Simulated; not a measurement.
# ZrH: from a guess to a relaxed structure

Where does this trial cell of ZrH go when cell and atoms are let free?

Program: an electronic-structure code. Level of theory: DFT PBE, scalar-relativistic, plane waves, PAW. These are calculated values, not measurements.

**1. The structure to begin with**

Symmetry: Pm-3m, No. 221, cubic system. Conventional cell: a = 2.942 Å, b = 2.942 Å, c = 2.942 Å, α = 90.00°, β = 90.00°, γ = 90.00°. Around Zr (site symmetry m-3m) lie 8 H at 2.55 Å. H (site symmetry m-3m) is surrounded by 8 Zr at 2.55 Å.

Structure file:

```cif
data_structure
_symmetry_space_group_name_H-M 'P 1'
_symmetry_Int_Tables_number 1
_cell_length_a 2.9422
_cell_length_b 2.9422
_cell_length_c 2.9422
_cell_angle_alpha 90.000
_cell_angle_beta 90.000
_cell_angle_gamma 90.000
_cell_volume 25.47
loop_
_atom_site_label
_atom_site_type_symbol
_atom_site_fract_x
_atom_site_fract_y
_atom_site_fract_z
_atom_site_occupancy
Zr1 Zr 0.50000 0.50000 0.50000 1
H1 H 0.00000 0.00000 0.00000 1
```

A structure generator made this guess: species swapped into a database cell of ScRu (Pm-3m, No. 221), with Zr on the Sc sites and H on the Ru sites. The dimensions are guesses.

**2. The guess as it stands, on a coarse mesh**

The input, input.yaml:

```yaml
crystal:
  lattice:
    - [2.94217816, 0.0, 0.0]
    - [0.0, 2.94217816, 0.0]
    - [0.0, 0.0, 2.94217816]
  atoms:
    - { symbol: Zr, position: [0.5, 0.5, 0.5] }
    - { symbol: H, position: [0.0, 0.0, 0.0] }
basis:
  ecutwfc: 420
kpoints:
  mp_grid: { grid: [6, 6, 6] }
hamiltonian:
  xc: pbe
scf:
  occupations: { method: gaussian, width: 0.1 }
  lower_state_search: "off"
output:
  forces: true
  stress: true
  eigenvalues: true
```

Command:

```console
$ dft run input.yaml --threads 1 --pin off --max-ram 2560MiB --backend cpu --events-out ev --progress --plain --runs-dir out
```

Standard output (excerpt; [...] marks lines left out):

```text
[...]
SCF converged after 6 iterations
Free energy (F): -4199.176408 eV
[...]
E sigma→0 (E₀):  -4199.171739 eV
Entropy (-TS):   -0.009337 eV (-4.669 meV/atom)
Fermi energy:    13.219236 eV
[...]
--- Forces (eV/Å), atoms counted from 1 ---
  atom   1  Zr     0.00000000     0.00000000     0.00000000
  atom   2  H     -0.00000000    -0.00000000    -0.00000000
[...]
--- Stress (GPa, compression-positive) ---
        0.072097      -0.000000       0.000000
       -0.000000       0.072097       0.000000
        0.000000       0.000000       0.072097
  P = ⅓ Tr σ = 0.0721 GPa (0.721 kbar)
--- Band table (eV; the first three rows and the last of 20) ---
  k-point 0: bands = ["-35.3405", "-12.8403", "-12.8403", "-12.8403", "5.1309", "11.5108", "11.5108", "18.5621", "18.5621", "18.5621", "21.0110"]
[...]
```

Run time: 0.46 s. Hardware: 1 thread of Arm Neoverse V2, shared host; peak memory 0.25 GiB.

The probe gives pressure 0.1 GPa, largest force 0.00 eV/Å, gap on this mesh none (metal). The coarse relaxation is skipped.

**3. Spin check on a coarse mesh**

Changes to input.yaml since step 2:

```diff
@@ -6,3 +6,3 @@
   atoms:
-    - { symbol: Zr, position: [0.5, 0.5, 0.5] }
+    - { symbol: Zr, position: [0.5, 0.5, 0.5], spin: 1.0 }
     - { symbol: H, position: [0.0, 0.0, 0.0] }
@@ -21 +21,4 @@
   eigenvalues: true
+  populations: true
+magnetization:
+  spin_polarized: true
```

Command:

```console
$ dft run input.yaml --threads 1 --pin off --max-ram 2560MiB --backend cpu --events-out ev --progress --plain --runs-dir out
```

Standard output (excerpt; [...] marks lines left out):

```text
[...]
SCF converged after 17 iterations
Magnetization: 0.0000 μB (6.5000 up, 6.5000 down)
Absolute magnetization: 0.0000 μB (∫|ρ↑−ρ↓|, with the PAW one-centre terms)
Spin contamination: 0.0000 ħ² per cell (⟨S²⟩ above its minimum at these occupations)
Per-site moments (μB) at R_I (Å): [(2.537315044338293e-6, 1.0510504244706496), (1.9293970301337376e-7, 1.0510504244706496)]
Free energy (F): -4199.176408 eV
[...]
E sigma→0 (E₀):  -4199.171739 eV
Entropy (-TS):   -0.009337 eV (-4.669 meV/atom)
Fermi energy:    13.219237 eV
[...]
--- Forces (eV/Å), atoms counted from 1 ---
  atom   1  Zr     0.00000000    -0.00000000     0.00000000
  atom   2  H     -0.00000000     0.00000000    -0.00000000
[...]
--- Stress (GPa, compression-positive) ---
        0.072087       0.000000       0.000000
        0.000000       0.072087       0.000000
        0.000000       0.000000       0.072087
  P = ⅓ Tr σ = 0.0721 GPa (0.721 kbar)
--- Band table (eV; the first three rows and the last of 40) ---
  k-point 0 ↑: bands = ["-35.3405", "-12.8403", "-12.8403", "-12.8403", "5.1309", "11.5108", "11.5108", "18.5621", "18.5621", "18.5621", "21.0110"]
[...]
--- Löwdin populations: 2 sites ---
  site symbol       q [e]    m [muB]
     0     Zr     11.8748     0.0000
     1      H      1.0812    -0.0000
  spilling = 0.003385 (of n_electrons = 13.000000)
```

It took 1.4 s on 1 thread of Arm Neoverse V2, shared host; peak memory 0.25 GiB.

Per atom:

```
atom  Löwdin electrons
 Zr1             11.87
  H2              1.08
```

The same cell is solved with trial moments on Zr. The largest site moment that stays is 0.00 μB and the cell's total 0.00 μB. The workflow keeps spin only above 0.25 μB on a site, so the next run goes without spin.

**4. Full relaxation**

The input, input.yaml:

```yaml
crystal:
  lattice:
    - [2.94217816, 0.0, 0.0]
    - [0.0, 2.94217816, 0.0]
    - [0.0, 0.0, 2.94217816]
  atoms:
    - { symbol: Zr, position: [0.5, 0.5, 0.5] }
    - { symbol: H, position: [0.0, 0.0, 0.0] }
basis:
  ecutwfc: 420
kpoints:
  mp_grid: { grid: [18, 18, 18] }
hamiltonian:
  xc: pbe
scf:
  occupations: { method: gaussian, width: 0.1 }
output:
  forces: true
  stress: true
  eigenvalues: true
relax:
  adjacent_minimum: "off"
  f_tol: 0.01
  max_steps: 80
  cell: { stress_tol: 0.05 }
```

Command:

```console
$ dft run input.yaml --threads 1 --pin off --max-ram 2560MiB --backend cpu --events-out ev --progress --plain --runs-dir out
```

Standard output:

```text
Warning: RAYON_NUM_THREADS=1 ignored (pool sized by the plan → 1); use --threads N
Engine: dft, aarch64-unknown-linux-gnu
Pseudopotentials: kind: paw
Pseudopotential: Zr, paw, valence charge 12, recommended cutoff 420 eV (normal), Zr.paw
Pseudopotential: H, paw, valence charge 1, recommended cutoff 420 eV (normal), H.paw
Functional definition: PBE
  parameter kappa = 0.804
  parameter beta = 0.06672455060314922
  exchange = pbe_x(kappa = kappa, mu = beta*pi^2/3)
  correlation = pbe_c(beta = beta)
Crystal: 2 atoms, lattice volume = 25.469 Å³
Basis set: ecut = 420 eV, 485 PW (Γ), exchange–correlation on 40×40×40 points (8 copies of the dense FFT grid, shifted against one another)
Bands: 11, of which v1, the nominal top of the filled ones, is band 7 counted from 1 (6 counted from 0)
Symmetry: 48 space group operations
Space group: Pm-3m (ITA 221), of the structure as read, at distance tolerance 2.9e-5 Å
k-points: 220 of 5832
Non-local potential: Zr, projectors of the file, l = 0: 3, l = 1: 2, l = 2: 2, l = 3: 2
Non-local potential: H, projectors of the file, l = 0: 2, l = 1: 1
PAW form: soft (Blöchl's): semilocal exchange-correlation on the pseudo side does not see the compensation charge
PAW one-centre angular grid: Zr, 590 points (default); XC on 64 Gauss nodes
PAW one-centre angular grid: H, 110 points (default); XC on 64 Gauss nodes
Initial density: superposition of atomic densities (neutral atoms: chi_scale 0, normalization atom), corrected by the library's trained network
Initial wavefunctions: pseudopotential atomic-orbital guess
Functional: x = pbe(κ = 0.804, μ = 0.2195149727645171), c = pbe(β = 0.06672455060314922)
SCF iter   1: F=—  HF=-4199.225249 eV  |F-HF|=—  |Δ(HF+E_count)|=         —  Δρ=2.86e-3  dr2=1.75e-3  ethr=1.77e-3  ⟨swp⟩=5.0  Hψ=12919  notcnv=0
preconditioner: auto → none  [metal: Δε(μ)=0.024 eV  Ē_g=6.381 eV  σ=0.100 eV  W_gap=0.14  n_scr=6 (ndim 8)  ℏωp=16.5 eV  f_vac=0.000  D(μ)=0.97/eV (n_scr^D=6)  sad-step TF]
SCF iter   2: F=—  HF=-4199.225101 eV  |F-HF|=—  |Δ(HF+E_count)|=   1.48e-4  Δρ=1.35e-3  dr2=2.86e-4  ethr=1.35e-5  ⟨swp⟩=1.3  Hψ=4306  notcnv=0
SCF iter   3: F=—  HF=-4199.225265 eV  |F-HF|=—  |Δ(HF+E_count)|=   1.64e-4  Δρ=3.14e-4  dr2=2.51e-5  ethr=2.20e-6  ⟨swp⟩=2.0  Hψ=2756  notcnv=0
SCF iter   4: F=—  HF=-4199.225294 eV  |F-HF|=—  |Δ(HF+E_count)|=   2.93e-5  Δρ=4.50e-5  dr2=4.22e-7  ethr=1.93e-7  ⟨swp⟩=2.0  Hψ=2759  notcnv=0
iter 5 did not close the SCF: its close was put off for the readings that it lacked (scf_convergence_deferred on its scf_iter line)
SCF iter   5: F=-4199.225294 eV  HF=-4199.225294 eV  |F-HF|=2.69e-8  |Δ(HF+E_count)|=   9.24e-8  Δρ=1.08e-5  dr2=3.68e-8  ethr=3.25e-9  ⟨swp⟩=2.0  Hψ=2849  notcnv=0
SCF iter   6: F=-4199.225294 eV  HF=-4199.225294 eV  |F-HF|=3.50e-9  |Δ(HF+E_count)|=   1.12e-8  Δρ=4.17e-6  dr2=5.05e-9  ethr=2.83e-10  ⟨swp⟩=2.8  Hψ=7832  notcnv=0
SCF 1 converged in 6 iterations: F = -4199.225294 eV  dr2 = 5.05e-9
relax step   1: F+E_penalty+E_count = -4199.22529438 eV  Δ(F+E_penalty+E_count) = +0.000e0 eV  max|allowed force component| = 6.031e-30 eV/Å  Δτ_max = 0.0000 Å  P = -2.229 GPa  Ω = 25.469 Å³  (6 SCF iters, dr2 threshold 1.00e-7 eV, accepted)
Crystal: 2 atoms, lattice volume = 24.110 Å³
Basis set: ecut = 420 eV, 461 PW (Γ), exchange–correlation on 40×40×40 points (8 copies of the dense FFT grid, shifted against one another)
Initial density: handed on by an earlier stage of this run
Initial wavefunctions: those handed on with the density
iter 1 solved again at ethr=6.22e-6 eV; its pass at ethr=3.10e-3 eV (dr2=8.09e-4 eV) is discarded
SCF iter   1: F=—  HF=-4199.222299 eV  |F-HF|=—  |Δ(HF+E_count)|=         —  Δρ=2.34e-3  dr2=7.24e-4  ethr=6.22e-6  ⟨swp⟩=1.0  Hψ=16255  notcnv=0
preconditioner: auto → none  [metal: Δε(μ)=0.011 eV  Ē_g=6.731 eV  σ=0.100 eV  W_gap=0.06  n_scr=6 (ndim 8)  ℏωp=16.9 eV  f_vac=0.000  D(μ)=0.97/eV (n_scr^D=6)]
SCF iter   2: F=—  HF=-4199.222234 eV  |F-HF|=—  |Δ(HF+E_count)|=   6.52e-5  Δρ=9.27e-4  dr2=1.14e-4  ethr=5.57e-6  ⟨swp⟩=2.4  Hψ=3570  notcnv=0
SCF iter   3: F=—  HF=-4199.222260 eV  |F-HF|=—  |Δ(HF+E_count)|=   2.63e-5  Δρ=3.29e-4  dr2=1.35e-5  ethr=8.75e-7  ⟨swp⟩=1.0  Hψ=2420  notcnv=0
SCF iter   4: F=-4199.222262 eV  HF=-4199.222262 eV  |F-HF|=3.51e-9  |Δ(HF+E_count)|=   1.26e-6  Δρ=2.39e-5  dr2=4.21e-8  ethr=1.54e-9  ⟨swp⟩=3.5  Hψ=9706  notcnv=0
SCF 2 converged in 4 iterations: F = -4199.222262 eV  dr2 = 4.21e-8
relax step   2: F+E_penalty+E_count = -4199.22226173 eV  Δ(F+E_penalty+E_count) = +3.033e-3 eV  max|allowed force component| = 1.052e-30 eV/Å  Δτ_max = 0.0000 Å  P = +3.342 GPa  Ω = 24.110 Å³  energy of the carried Pulay correction = +6.822e-4 eV  (4 SCF iters, dr2 threshold 2.00e-7 eV, rejected (line search))
Crystal: 2 atoms, lattice volume = 24.907 Å³
iter 1 solved again at ethr=2.18e-6 eV; its pass at ethr=3.10e-3 eV (dr2=2.83e-4 eV) is discarded
SCF iter   1: F=—  HF=-4199.229720 eV  |F-HF|=—  |Δ(HF+E_count)|=         —  Δρ=1.43e-3  dr2=2.91e-4  ethr=2.18e-6  ⟨swp⟩=1.8  Hψ=16842  notcnv=0
preconditioner: auto → none  [metal: Δε(μ)=0.011 eV  Ē_g=6.523 eV  σ=0.100 eV  W_gap=0.06  n_scr=6 (ndim 8)  ℏωp=16.6 eV  f_vac=0.000  D(μ)=0.97/eV (n_scr^D=6)]
SCF iter   2: F=—  HF=-4199.229688 eV  |F-HF|=—  |Δ(HF+E_count)|=   3.19e-5  Δρ=5.50e-4  dr2=4.34e-5  ethr=2.18e-6  ⟨swp⟩=2.9  Hψ=3765  notcnv=0
SCF iter   3: F=—  HF=-4199.229713 eV  |F-HF|=—  |Δ(HF+E_count)|=   2.56e-5  Δρ=2.09e-4  dr2=5.58e-6  ethr=3.34e-7  ⟨swp⟩=1.0  Hψ=2420  notcnv=0
SCF iter   4: F=—  HF=-4199.229715 eV  |F-HF|=—  |Δ(HF+E_count)|=   1.41e-6  Δρ=1.36e-5  dr2=1.46e-8  ethr=4.29e-8  ⟨swp⟩=2.0  Hψ=3158  notcnv=0
SCF iter   5: F=—  HF=-4199.229715 eV  |F-HF|=—  |Δ(HF+E_count)|=   1.55e-7  Δρ=2.88e-6  dr2=4.95e-10  ethr=1.12e-10  ⟨swp⟩=2.3  Hψ=3677  notcnv=0
SCF iter   6: F=-4199.229715 eV  HF=-4199.229715 eV  |F-HF|=9.09e-13  |Δ(HF+E_count)|=  2.47e-10  Δρ=1.03e-7  dr2=1.00e-12  ethr=1.00e-12  ⟨swp⟩=5.7  Hψ=9331  notcnv=0
SCF 3 converged in 6 iterations: F = -4199.229715 eV  dr2 = 1.00e-12
relax step   3: F+E_penalty+E_count = -4199.22971487 eV  Δ(F+E_penalty+E_count) = -4.420e-3 eV  max|allowed force component| = 2.381e-30 eV/Å  Δτ_max = 0.0000 Å  P = -0.097 GPa  Ω = 24.907 Å³  energy of the carried Pulay correction = +2.775e-4 eV  (6 SCF iters, accepted)
Crystal: 2 atoms, lattice volume = 24.883 Å³
iter 1 solved again at ethr=1.86e-9 eV; its pass at ethr=3.10e-3 eV (dr2=2.42e-7 eV) is discarded
SCF iter   1: F=—  HF=-4199.229715 eV  |F-HF|=—  |Δ(HF+E_count)|=         —  Δρ=4.07e-5  dr2=2.29e-7  ethr=1.86e-9  ⟨swp⟩=2.0  Hψ=15728  notcnv=0
preconditioner: auto → none  [metal: Δε(μ)=0.011 eV  Ē_g=6.533 eV  σ=0.100 eV  W_gap=0.06  n_scr=6 (ndim 8)  ℏωp=16.6 eV  f_vac=0.000  D(μ)=0.97/eV (n_scr^D=6)]
SCF iter   2: F=—  HF=-4199.229734 eV  |F-HF|=—  |Δ(HF+E_count)|=   1.87e-5  Δρ=1.59e-5  dr2=3.57e-8  ethr=1.76e-9  ⟨swp⟩=2.7  Hψ=3842  notcnv=0
SCF iter   3: F=-4199.229734 eV  HF=-4199.229734 eV  |F-HF|=2.19e-10  |Δ(HF+E_count)|=   6.68e-9  Δρ=5.81e-6  dr2=4.40e-9  ethr=1.82e-10  ⟨swp⟩=4.0  Hψ=7260  notcnv=0
SCF 4 converged in 3 iterations: F = -4199.229734 eV  dr2 = 4.40e-9
relax step   4: F+E_penalty+E_count = -4199.22973415 eV  Δ(F+E_penalty+E_count) = -1.928e-5 eV  max|allowed force component| = 5.608e-31 eV/Å  Δτ_max = 0.0000 Å  P = -0.002 GPa  Ω = 24.883 Å³  energy of the carried Pulay correction = +2.894e-4 eV  (3 SCF iters, dr2 threshold 2.37e-8 eV, accepted)
Initial wavefunctions: pseudopotential atomic-orbital guess (no wavefunctions were taken with the density)
iter 1 solved again at ethr=3.13e-7 eV; its pass at ethr=3.10e-3 eV (dr2=4.07e-5 eV) is discarded
SCF iter   1: F=—  HF=-4199.229436 eV  |F-HF|=—  |Δ(HF+E_count)|=         —  Δρ=4.45e-5  dr2=5.19e-8  ethr=3.13e-7  ⟨swp⟩=2.7  Hψ=19428  notcnv=0
preconditioner: auto → none  [metal: Δε(μ)=0.011 eV  Ē_g=6.532 eV  σ=0.100 eV  W_gap=0.06  n_scr=6 (ndim 8)  ℏωp=16.6 eV  f_vac=0.000  D(μ)=0.97/eV (n_scr^D=6)]
SCF iter   2: F=—  HF=-4199.229455 eV  |F-HF|=—  |Δ(HF+E_count)|=   1.91e-5  Δρ=2.25e-5  dr2=1.26e-8  ethr=4.00e-10  ⟨swp⟩=2.4  Hψ=3853  notcnv=0
SCF iter   3: F=—  HF=-4199.229455 eV  |F-HF|=—  |Δ(HF+E_count)|=   8.36e-8  Δρ=2.57e-6  dr2=1.44e-9  ethr=9.71e-11  ⟨swp⟩=2.0  Hψ=3003  notcnv=0
SCF iter   4: F=—  HF=-4199.229455 eV  |F-HF|=—  |Δ(HF+E_count)|=  6.28e-11  Δρ=5.71e-7  dr2=3.27e-11  ethr=1.11e-11  ⟨swp⟩=2.7  Hψ=3535  notcnv=0
SCF iter   5: F=-4199.229455 eV  HF=-4199.229455 eV  |F-HF|=0.00e0  |Δ(HF+E_count)|=  1.36e-11  Δρ=1.68e-7  dr2=2.63e-12  ethr=1.00e-12  ⟨swp⟩=5.0  Hψ=8121  notcnv=0
SCF 5 converged in 5 iterations: F = -4199.229455 eV  dr2 = 2.63e-12
relax step   5: F+E_penalty+E_count = -4199.22945547 eV  Δ(F+E_penalty+E_count) = +2.787e-4 eV  max|allowed force component| = 2.619e-30 eV/Å  Δτ_max = 0.0000 Å  P = -0.008 GPa  Ω = 24.883 Å³  stress off target by 7.80e-3 GPa  SCF on the basis re-selected at this cell (its energy is not comparable with the rows above)  (5 SCF iters)
basis re-selected at this cell: Δ(F+E_penalty+E_count) = +2.787e-4 eV, ΔP = -0.006 GPa vs the last step (what re-selecting the basis moved, of the pressure what is left beyond the Pulay correction that the steps carried, after the strain that the cell walked since its last selection, with what the two solves' SCF thresholds leave and, on support functions, any second-order correction that the steps lacked; it is no measure of the basis error at this ecutwfc). This SCF's stress stands 7.80e-3 GPa from its target on what of the cell is left free (relax.cell.stress_tol is 5.00e-2 GPa) and its largest allowed force component is 2.62e-30 eV/Å (relax.f_tol is 1.00e-2 eV/Å): within both
SCF converged after 5 iterations
Free energy (F): -4199.229455 eV
Harris-Foulkes:  -4199.229455 eV  (|F-HF|=0.00e0)
Internal energy: -4199.224582 eV  (E = F + TS)
E sigma→0 (E₀):  -4199.227019 eV
Entropy (-TS):   -0.004874 eV (-2.437 meV/atom)
Fermi energy:    13.661205 eV
--- Per-component energies (eV) ---
  E_band       = -92.996716
  E_kinetic    = 347.613357
  E_local      = -644.882325  (includes V_loc(G=0)·N_el)
  E_nonlocal   = 83.153165
  E_hartree    = 202.895126
  E_xc         = -170.916277
  E_vxc        = -203.049569  (∫ρ·V_xc dr)
  E_paw        = -2955.028164  (= ΣΔE_a)
  E_vpaw       = -81.620669  (= ΣTr[D̂ρ^β])
  E_aug_tail   = -0.000953  (compensation charges beyond the density's cutoff)
  E_ewald      = -1062.058510
  E_smearing   = -0.004874  (= −TS)
  E_closure    = 0.000000  (closes the sum)
  Σ components = -4199.229455   (vs F -4199.229455, Δ=0.00e0)
--- Forces (eV/Å), atoms counted from 1 ---
  atom   1  Zr    -0.00000000    -0.00000000     0.00000000
  atom   2  H      0.00000000    -0.00000000     0.00000000
  max |Σ_I F_I| component: 5.28e-30 eV/Å
--- Stress (GPa, compression-positive) ---
       -0.007799       0.000000      -0.000000
        0.000000      -0.007799      -0.000000
       -0.000000      -0.000000      -0.007799
  P = ⅓ Tr σ = -0.0078 GPa (-0.078 kbar)
--- Band table (eV; the first three rows and the last of 220) ---
  k-point 0: bands = ["-34.9896", "-12.4528", "-12.4528", "-12.4528", "5.4131", "11.7889", "11.7889", "19.0265", "19.0265", "19.0265", "21.6430"]
  k-point 1: bands = ["-34.9854", "-12.4929", "-12.4494", "-12.4494", "5.4821", "11.8124", "11.8643", "18.8594", "18.8594", "19.0365", "21.2946"]
  k-point 2: bands = ["-34.9732", "-12.6071", "-12.4397", "-12.4397", "5.6838", "11.8813", "12.0706", "18.4310", "18.4310", "19.0654", "20.5566"]
  k-point 219: bands = ["-34.5797", "-13.3067", "-13.3067", "-13.3067", "11.1679", "11.4944", "11.4944", "11.4944", "21.2679", "21.2679", "23.6716"]
--- Relaxed structure (4 steps of the walk, 3 accepted, 1 SCFs on fresh bases) ---
  F+E_penalty+E_count = -4199.22945547 eV   max|allowed force component| = 2.619e-30 eV/Å   (the final SCF, on the basis selected at the relaxed cell)
  cell:  # Å, volume = 24.8833 Å³
    - [2.9194594621614613, -2.5679065925163143e-34, -5.135813185032629e-34]
    - [-5.135813185032629e-34, 2.9194594621614613, 0.0]
    - [-5.135813185032629e-34, 0.0, 2.9194594621614613]
  atoms:
    - { symbol: Zr, position: [0.5, 0.5, 0.5] }
    - { symbol: H, position: [-3.968993911200404e-47, -7.441863583500759e-48, -7.441863583500759e-48] }
```

Run time: 14 s. Hardware: 1 thread of Arm Neoverse V2, shared host; peak memory 0.35 GiB.

Relaxation path:

| step | energy from step 1 (eV/cell) | largest force component (eV/Å) | pressure (GPa) | volume (Å³) |
| --- | --- | --- | --- | --- |
| 1 | 0.0000 | 0.0000 | -2.23 | 25.47 |
| 2 | 0.0030 | 0.0000 | 3.34 | 24.11 |
| 3 | -0.0044 | 0.0000 | -0.10 | 24.91 |
| 4 | -0.0044 | 0.0000 | 0.00 | 24.88 |
| 5 | -0.0042 | 0.0000 | -0.01 | 24.88 |

Step 1 is the start. Step 5 repeats the geometry before it on a plane-wave basis chosen anew for that cell, so its energy need not be comparable with the rows above. Step 2 was tried and not accepted.

|  | before | after | change |
| --- | --- | --- | --- |
| a (Å) | 2.942 | 2.919 | -0.8 % |
| b (Å) | 2.942 | 2.919 | -0.8 % |
| c (Å) | 2.942 | 2.919 | -0.8 % |
| volume (Å³/atom) | 12.73 | 12.44 | -2.3 % |
| shortest distance (Å) | 2.548 | 2.528 | -0.8 % |
| space group (0.01 Å) | Pm-3m | Pm-3m | same |

Forces and stress were held to the start's 48 operations: a distortion of lower symmetry was not tested.

**5. Changed: starting moments, xc lda, spin_polarized true, ecutwfc left out**

The input, input.yaml:

```yaml
crystal:
  lattice:
    - [2.9194594622, 0.0, 0.0]
    - [0.0, 2.9194594622, 0.0]
    - [0.0, 0.0, 2.9194594622]
  atoms:
    - { symbol: Zr, position: [0.5, 0.5, 0.5], spin: -2.0 }
    - { symbol: H, position: [0.0, 0.0, 0.0], spin: 2.0 }
kpoints:
  mp_grid: { grid: [18, 18, 18] }
hamiltonian:
  xc: lda
scf:
  occupations: { method: gaussian, width: 0.1 }
output:
  forces: true
  eigenvalues: true
  stress: true
magnetization:
  spin_polarized: true
```

Command:

```console
$ dft run input.yaml --threads 1 --pin off --max-ram 2560MiB --backend cpu --events-out ev --progress --plain --runs-dir out
```

Standard output (excerpt; [...] marks lines left out):

```text
Warning: where an SCF of this run starts from atoms to list the orders of its open shells, H (site 1, from 0) starts with 1.00 μB on its 1s shell, in the place of the 2.00 μB that the deck gives it: its open shells can hold no more by Hund's first rule. To start from spheres of the given [...]
Warning: RAYON_NUM_THREADS=1 ignored (pool sized by the plan → 1); use --threads N
[...]
[... 3 set-up lines as earlier in the session ...]
Functional definition: SPW92
[...]
Crystal: 2 atoms, lattice volume = 24.883 Å³
Basis set: ecut = 420 eV, 461 PW (Γ)
Bands: 13, of which v1, the nominal top of the filled ones, is band 7 counted from 1 (6 counted from 0)
[... 2 set-up lines as earlier in the session ...]
Magnetic group: BNS 221.92 (UNI 1594), of the structure as read, at distance tolerance 2.9e-5 Å
k-points: 220 of 5832
[...]
Starting moments: Σ|m| = 4 μB on 2 of 2 sites
[...]
WARN: the starting moments were not kept: the SCF closed with an absolute magnetisation of 3.7e-7 μB, where they sum to 4 μB in size (2 sites). That is at most 0.1 of that sum. Measured as dr2_m measures the in/out step, that magnetisation stands 1.5e-14 eV from none, at or under the [...]
SCF converged after 10 iterations
Magnetization: -0.0000 μB (6.5000 up, 6.5000 down)
Absolute magnetization: 0.0000 μB (∫|ρ↑−ρ↓|, with the PAW one-centre terms)
Spin contamination: 0.0000 ħ² per cell (⟨S²⟩ above its minimum at these occupations)
Per-site moments (μB) at R_I (Å): [(-1.39575923184469e-7, 1.0429344995784229), (-6.018696238605089e-8, 1.0429344995784229)]
Free energy (F): -4092.824488 eV
[...]
E sigma→0 (E₀):  -4092.822151 eV
Entropy (-TS):   -0.004673 eV (-2.336 meV/atom)
Fermi energy:    13.388234 eV
[...]
--- Forces (eV/Å), atoms counted from 1 ---
  atom   1  Zr     0.00000000     0.00000000     0.00000000
  atom   2  H     -0.00000000     0.00000000    -0.00000000
[...]
--- Stress (GPa, compression-positive) ---
       -6.580987       0.000000       0.000000
        0.000000      -6.580987       0.000000
        0.000000       0.000000      -6.580987
  P = ⅓ Tr σ = -6.5810 GPa (-65.810 kbar)
--- Band table (eV; the first three rows and the last of 440) ---
  k-point 0 ↑: bands = ["-35.1302", "-12.6254", "-12.6254", "-12.6254", "5.2030", "11.5356", "11.5356", "18.7286", "18.7286", "18.7286", "21.5094", "24.3935", "24.3935"]
[...]
```

It took 14 s on 1 thread of Arm Neoverse V2, shared host; peak memory 0.42 GiB.

```
    run     ending   energy change  pressure (GPa)  gap (eV)  force (eV/Å)  cycles  time
 step 4  converged               -             0.0      0.00          0.00       -  14 s
variant  converged  not comparable            -6.6      0.00          0.00      10  14 s
```

Total energies don't compare across a change of functional; the pressure goes from 0.0 to -6.6 GPa. 

(Continued in part 2 of 2.)
